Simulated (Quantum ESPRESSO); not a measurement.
Hf2Pd2Se2Br2O3 in Quantum ESPRESSO: the effect of Hubbard term

Hf2Pd2Se2Br2O3:

```
CELL_PARAMETERS angstrom
5.75899 0.00000 0.00000
-2.87949 4.98743 0.00000
0.00000 0.00000 8.52547
ATOMIC_POSITIONS crystal
Hf 0.33333 0.66667 0.54201
Hf 0.66667 0.33333 0.54201
Pd 0.33333 0.66667 0.12880
Pd 0.66667 0.33333 0.12880
Se 0.33333 0.66667 0.85572
Se 0.66667 0.33333 0.85572
Br 0.00000 0.00000 0.13895
Br 0.00000 0.00000 0.65384
O 0.50000 0.00000 0.42963
O 0.00000 0.50000 0.42963
O 0.50000 0.50000 0.42963
```

The cell was built by a generator and needn't be a form met in nature.

Alike in all runs:

```yaml
Program: Quantum ESPRESSO 7.5
Task: single point
Functional: PBE
Potentials_or_basis: SSSP 1.3 efficiency PBE
Cutoff: 816 eV
Density_cutoff: 5987 eV
k_mesh: 4 × 4 × 2
Occupations: fermi-dirac, width 0.05 eV
Spin: no spin polarisation
Mixing_beta: 0.3
Most_SCF_iterations: 120
SCF_threshold: 2.2e-09 Ry
```

| Hubbard term | pressure (GPa) | largest force (eV/Å) |
| --- | --- | --- |
| Hf d U = 2 eV, Pd d U = 2 eV | 0.3 | 0.52 |
| Hf d U = 4 eV, Pd d U = 4 eV | 1.4 | 0.71 |
| Hf d U = 6 eV, Pd d U = 6 eV | ? | ? |

Problem. What does the run with Hubbard term Hf d U = 6 eV, Pd d U = 6 eV give?

Solution. Pressure 2.6 GPa; largest force 0.90 eV/Å.

Caveats: all runs use coarse meshes; U without spin polarisation on a metal has little footing.

Time and hardware: 3 timed runs behind this (PBE+U single point; inputs of 11 atoms) needed 2.6 to 2.8 min of wall time each, on 4 MPI ranks of Arm Neoverse V2. Launch command: `OMP_NUM_THREADS=1 mpirun -n 4 pw.x -nk 2 -in pw.in > pw.out`. The hosts were shared with other jobs.
